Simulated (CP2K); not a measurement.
# triplet BClF2: levels of theory compared

We compute a comparison of 3 runs (AM1, PM3, GFN1-xTB) of triplet BClF2. 

The calculation is run with CP2K 2026.2.

4 further runs of the same task are left out: 2 that didn't finish, 2 set aside as unsound or not needed.

## 1. The structure to begin with

BClF2: 4 atoms, total charge 0, spin state triplet. SMILES of the parent species: `FB(F)Cl`. Geometry: relaxed at PBE0-D4/def2-TZVP. That shape belongs to the parent species and isn't relaxed for this state.

Bond lengths: F1–B2 1.310 Å, B2–F3 1.310 Å, B2–Cl4 1.740 Å. Angles: F1–B2–F3 119.0°, F1–B2–Cl4 120.5°, F3–B2–Cl4 120.5°.

## 2. A single-point energy at AM1 (run 1)

Contents of run.inp:

```
&GLOBAL
  PROJECT_NAME run
  RUN_TYPE ENERGY
  PRINT_LEVEL MEDIUM
&END GLOBAL

&FORCE_EVAL
  METHOD Quickstep
  &DFT
    MULTIPLICITY 3
    LSD T
    &QS
      METHOD AM1
      EPS_DEFAULT 1.0E-10
      &SE
        &COULOMB
          CUTOFF [angstrom] 50
          RC_RANGE [angstrom] 0
        &END COULOMB
        &EXCHANGE
          CUTOFF [angstrom] 50
          RC_RANGE [angstrom] 0
        &END EXCHANGE
      &END SE
    &END QS
    ! isolated system
    &POISSON
      PERIODIC NONE
      POISSON_SOLVER ANALYTIC
    &END POISSON
    ! SCF settings
    &SCF
      SCF_GUESS ATOMIC
      EPS_SCF 1.0E-07
      MAX_SCF 80
      ADDED_MOS 8
      &DIAGONALIZATION
        ALGORITHM STANDARD
      &END DIAGONALIZATION
      &MIXING
        METHOD DIRECT_P_MIXING
        ALPHA 0.4
      &END MIXING
    &END SCF
    &PRINT
      &MOMENTS
        PERIODIC F
        REFERENCE COM
        MAX_MOMENT 1
      &END MOMENTS
      &MO ON
        ENERGIES T
        OCCUPATION_NUMBERS T
        NDIGITS 6
        &EACH
          QS_SCF 0
        &END EACH
        ADD_LAST NUMERIC
      &END MO
      &HIRSHFELD OFF
      &END HIRSHFELD
    &END PRINT
  &END DFT
  ! structure
  &SUBSYS
    ! vacuum box
    &CELL
      ABC 10.3 10.1 9.5
      PERIODIC NONE
    &END CELL
    &COORD
      F     -0.173700    -1.254300    -0.546300
      B     -0.067100    -0.041300    -0.062000
      F     -1.011600     0.830100    -0.317700
      Cl     1.307900     0.405300     0.905700
    &END COORD
    &TOPOLOGY
      &CENTER_COORDINATES
      &END CENTER_COORDINATES
    &END TOPOLOGY
  &END SUBSYS
&END FORCE_EVAL
```

Run with:

```bash
$ OMP_NUM_THREADS=1 cp2k.psmp -i run.inp -o run.out
```

Log:

```text
CP2K| version string:                                       CP2K version 2026.2
[...]
 GLOBAL| Method name                                                        CP2K
[...]
 GLOBAL| Run type                                                         ENERGY
[...]
 *** WARNING in qs_environment.F:2191 :: More ADDED_MOs requested for beta ***
 *** spin than available.                                                  ***
 *** WARNING in qs_environment.F:2210 :: More added MOs requested than     ***
 *** available. The full set of unoccupied MOs will be used. Use           ***
 *** 'ADDED_MOS -1' to always use all available MOs and to get rid of this ***
[...]
                             - Atoms:                                          4
[...]
                             - Spherical basis functions:                     16
[...]
 Number of electrons:                                                         13
[...]
     1 P_Mix/Diag. 0.40E+00    0.0     0.69787851       -48.4625064540 -4.85E+01
[...]
    19 DIIS/Diag.  0.56E-07    0.0     0.00000006       -51.9593913957 -1.35E-13
  *** SCF run converged in    19 steps ***
  Core-core repulsion energy [eV]:                           1318.67841239920858
  Core Hamiltonian energy [eV]:                             -2336.56690498085391
  Two-electron integral energy [eV]:                         -791.99690327882672
  Electronic energy [eV]:                                   -2732.56535662026772
  Total energy [eV]:                                        -1413.88694422105891
  Atomic reference energy [eV]:                              1409.27679148971811
  Heat of formation [kcal/mol]:                              -106.31265599657679
[...]
 SE_DIPOLE| Moment [Debye]         -2.46146311      -0.80041459      -1.73265514
 SE_DIPOLE| Derivative [a.u.]       0.00000000       0.00000000       0.00000000
 ENERGY| Total FORCE_EVAL ( QS ) energy [hartree]            -51.959391395685955
[...]
```

It took 0.3 s on 1 thread of Arm Neoverse V1, shared host.

## 3. A single-point energy at PM3 (run 2)

Contents of molecule.xyz:

```xyz
4

F     -0.173700    -1.254300    -0.546300
B     -0.067100    -0.041300    -0.062000
F     -1.011600     0.830100    -0.317700
Cl     1.307900     0.405300     0.905700
```

Contents of gas.inp:

```
&GLOBAL
   PROJECT_NAME gas
   RUN_TYPE ENERGY
   PRINT_LEVEL MEDIUM
&END GLOBAL
&FORCE_EVAL
   METHOD QS
   &DFT
      CHARGE 0
      MULTIPLICITY 3
      UKS T
      &QS
         METHOD PM3
         EPS_DEFAULT 1.0E-10
         &SE
            &COULOMB
               CUTOFF [angstrom] 50
               RC_RANGE [angstrom] 0
            &END COULOMB
            &EXCHANGE
               CUTOFF [angstrom] 50
               RC_RANGE [angstrom] 0
            &END EXCHANGE
         &END SE
      &END QS
      &POISSON
         PERIODIC NONE
         POISSON_SOLVER ANALYTIC
      &END POISSON
      &SCF
         SCF_GUESS ATOMIC
         EPS_SCF 1.0E-06
         MAX_SCF 80
         ADDED_MOS 8
         &DIAGONALIZATION
            ALGORITHM STANDARD
         &END DIAGONALIZATION
         &MIXING
            METHOD DIRECT_P_MIXING
            ALPHA 0.4
         &END MIXING
      &END SCF
      &PRINT
         &MOMENTS
            PERIODIC F
            REFERENCE COM
            MAX_MOMENT 1
         &END MOMENTS
         &MO ON
            ENERGIES T
            OCCUPATION_NUMBERS T
            NDIGITS 6
            &EACH
               QS_SCF 0
            &END EACH
            ADD_LAST NUMERIC
         &END MO
         &HIRSHFELD OFF
         &END HIRSHFELD
      &END PRINT
   &END DFT
   &SUBSYS
      &CELL
         ABC [angstrom] 10.3 10.1 9.5
         PERIODIC NONE
      &END CELL
      &TOPOLOGY
         COORD_FILE_NAME molecule.xyz
         COORD_FILE_FORMAT XYZ
         &CENTER_COORDINATES
         &END CENTER_COORDINATES
      &END TOPOLOGY
   &END SUBSYS
&END FORCE_EVAL
```

Run with:

```bash
$ OMP_NUM_THREADS=1 cp2k.psmp -i gas.inp > gas.out 2>&1
```

Log:

```text
CP2K| version string:                                       CP2K version 2026.2
[...]
 GLOBAL| Method name                                                        CP2K
[...]
 GLOBAL| Run type                                                         ENERGY
[...]
 *** WARNING in qs_environment.F:2191 :: More ADDED_MOs requested for beta ***
 *** spin than available.                                                  ***
 *** WARNING in qs_environment.F:2210 :: More added MOs requested than     ***
 *** available. The full set of unoccupied MOs will be used. Use           ***
 *** 'ADDED_MOS -1' to always use all available MOs and to get rid of this ***
[...]
                             - Atoms:                                          4
[...]
                             - Spherical basis functions:                     16
[...]
 Number of electrons:                                                         13
[...]
     1 P_Mix/Diag. 0.40E+00    0.0     0.73141078       -43.5178584175 -4.35E+01
[...]
    15 DIIS/Diag.  0.15E-06    0.0     0.00000032       -46.1685273282 -1.82E-11
  *** SCF run converged in    15 steps ***
  Core-core repulsion energy [eV]:                           1218.98341203731047
  Core Hamiltonian energy [eV]:                             -2094.85824311971010
  Two-electron integral energy [eV]:                         -760.86937627700183
  Electronic energy [eV]:                                   -2475.29293125821141
  Total energy [eV]:                                        -1256.30951922090048
  Atomic reference energy [eV]:                              1251.11904848971744
  Heat of formation [kcal/mol]:                              -119.69510804994005
[...]
 SE_DIPOLE| Moment [Debye]         -4.50661514      -1.46467754      -3.17210573
 SE_DIPOLE| Derivative [a.u.]       0.00000000       0.00000000       0.00000000
 ENERGY| Total FORCE_EVAL ( QS ) energy [hartree]            -46.168527328249276
[...]
```

Wall time 0.31 s (1 thread of Arm Neoverse V1, shared host).

## 4. A single-point energy at GFN1-xTB (run 3)

Contents of mol.inp:

```
&GLOBAL
 PROJECT mol
 RUN_TYPE ENERGY
 PRINT_LEVEL MEDIUM
&END

&FORCE_EVAL
 METHOD Quickstep
 &DFT
  MULTIPLICITY 3
  LSD T
  &QS
   METHOD XTB
   EPS_DEFAULT 1.0E-10
   &XTB
    GFN_TYPE 1
    CHECK_ATOMIC_CHARGES F
   &END
  &END
  &POISSON
   PERIODIC NONE
   POISSON_SOLVER ANALYTIC
  &END
  &SCF
   SCF_GUESS ATOMIC
   EPS_SCF 1.0E-07
   MAX_SCF 80
   &DIAGONALIZATION
    ALGORITHM STANDARD
   &END
   &MIXING
    METHOD BROYDEN_MIXING
    ALPHA 0.3
    NBUFFER 8
   &END
  &END
  &PRINT
   &MOMENTS
    PERIODIC F
    REFERENCE COM
    MAX_MOMENT 1
   &END
   &MO ON
    ENERGIES T
    OCCUPATION_NUMBERS T
    NDIGITS 6
    &EACH
     QS_SCF 0
    &END
    ADD_LAST NUMERIC
   &END
   &HIRSHFELD OFF
   &END
  &END
 &END
 &SUBSYS
  &CELL
   ABC 12.3 12.1 11.5
   PERIODIC NONE
  &END
  &COORD
   F     -0.173700    -1.254300    -0.546300
   B     -0.067100    -0.041300    -0.062000
   F     -1.011600     0.830100    -0.317700
   Cl     1.307900     0.405300     0.905700
  &END
  &TOPOLOGY
   &CENTER_COORDINATES
   &END
  &END
 &END
&END
```

Run with:

```bash
$ OMP_NUM_THREADS=1 cp2k.psmp mol.inp > mol.out
```

Log:

```text
CP2K| version string:                                       CP2K version 2026.2
[...]
 GLOBAL| Method name                                                        CP2K
[...]
 GLOBAL| Run type                                                         ENERGY
[...]
                             - Atoms:                                          4
[...]
                             - Spherical basis functions:                     21
[...]
 Number of electrons:                                                         13
[...]
     1 NoMix/Diag. 0.30E+00    0.0     0.84714815       -15.7132969143 -1.57E+01
[...]
    65 Broy./Diag. 0.30E+00    0.0     0.00000006       -15.7825856494  2.98E-08
  *** SCF run converged in    65 steps ***
[...]
 TB_DIPOLE| Moment [Debye]          2.93065457       0.95224781       2.06294013
 TB_DIPOLE| Derivative [a.u.]       0.00000000       0.00000000       0.00000000
[...]
 ENERGY| Total FORCE_EVAL ( QS ) energy [hartree]            -15.782585649431693
[...]
```

It took 0.45 s on 1 thread of Arm Neoverse V1, shared host.

## 5. The series

| run | level | SCF convergence threshold | cell | energy (Eh) | dipole moment (D) | HOMO energy (eV) | LUMO energy (eV) | wall time |
| --- | --- | --- | --- | --- | --- | --- | --- | --- |
| 1 | AM1 | 1e-07 | (10.3, 10.1, 9.5) | -51.959391 | 3.11 | -8.08 | -4.06 | 0.3 s |
| 2 | PM3 | 1e-06 | (10.3, 10.1, 9.5) | -46.168527 | 5.70 | -8.00 | -5.14 | 0.31 s |
| 3 | GFN1-xTB | 1e-07 | (12.3, 12.1, 11.5) | -15.782586 | 3.71 | -5.08 | – | 0.45 s |

## 6. Summary of results

```
                                        quantity         value
                             run 3: total energy  -15.78259 Eh
run 3: dipole moment (from atomic charges alone)        3.71 D
       run 3: HOMO energy (highest over α and β)      -5.08 eV
                        run 3: dispersion energy  -1.92 kJ/mol
```

**Reading.** The dipole moment (its size) runs from 3.11 D (AM1) to 5.70 D (PM3). Some of these are taken from atomic charges alone. Force-field and semi-empirical energies have zeros of their own, so their totals don't compare. All runs together took 1.1 s, the longest 0.45 s.
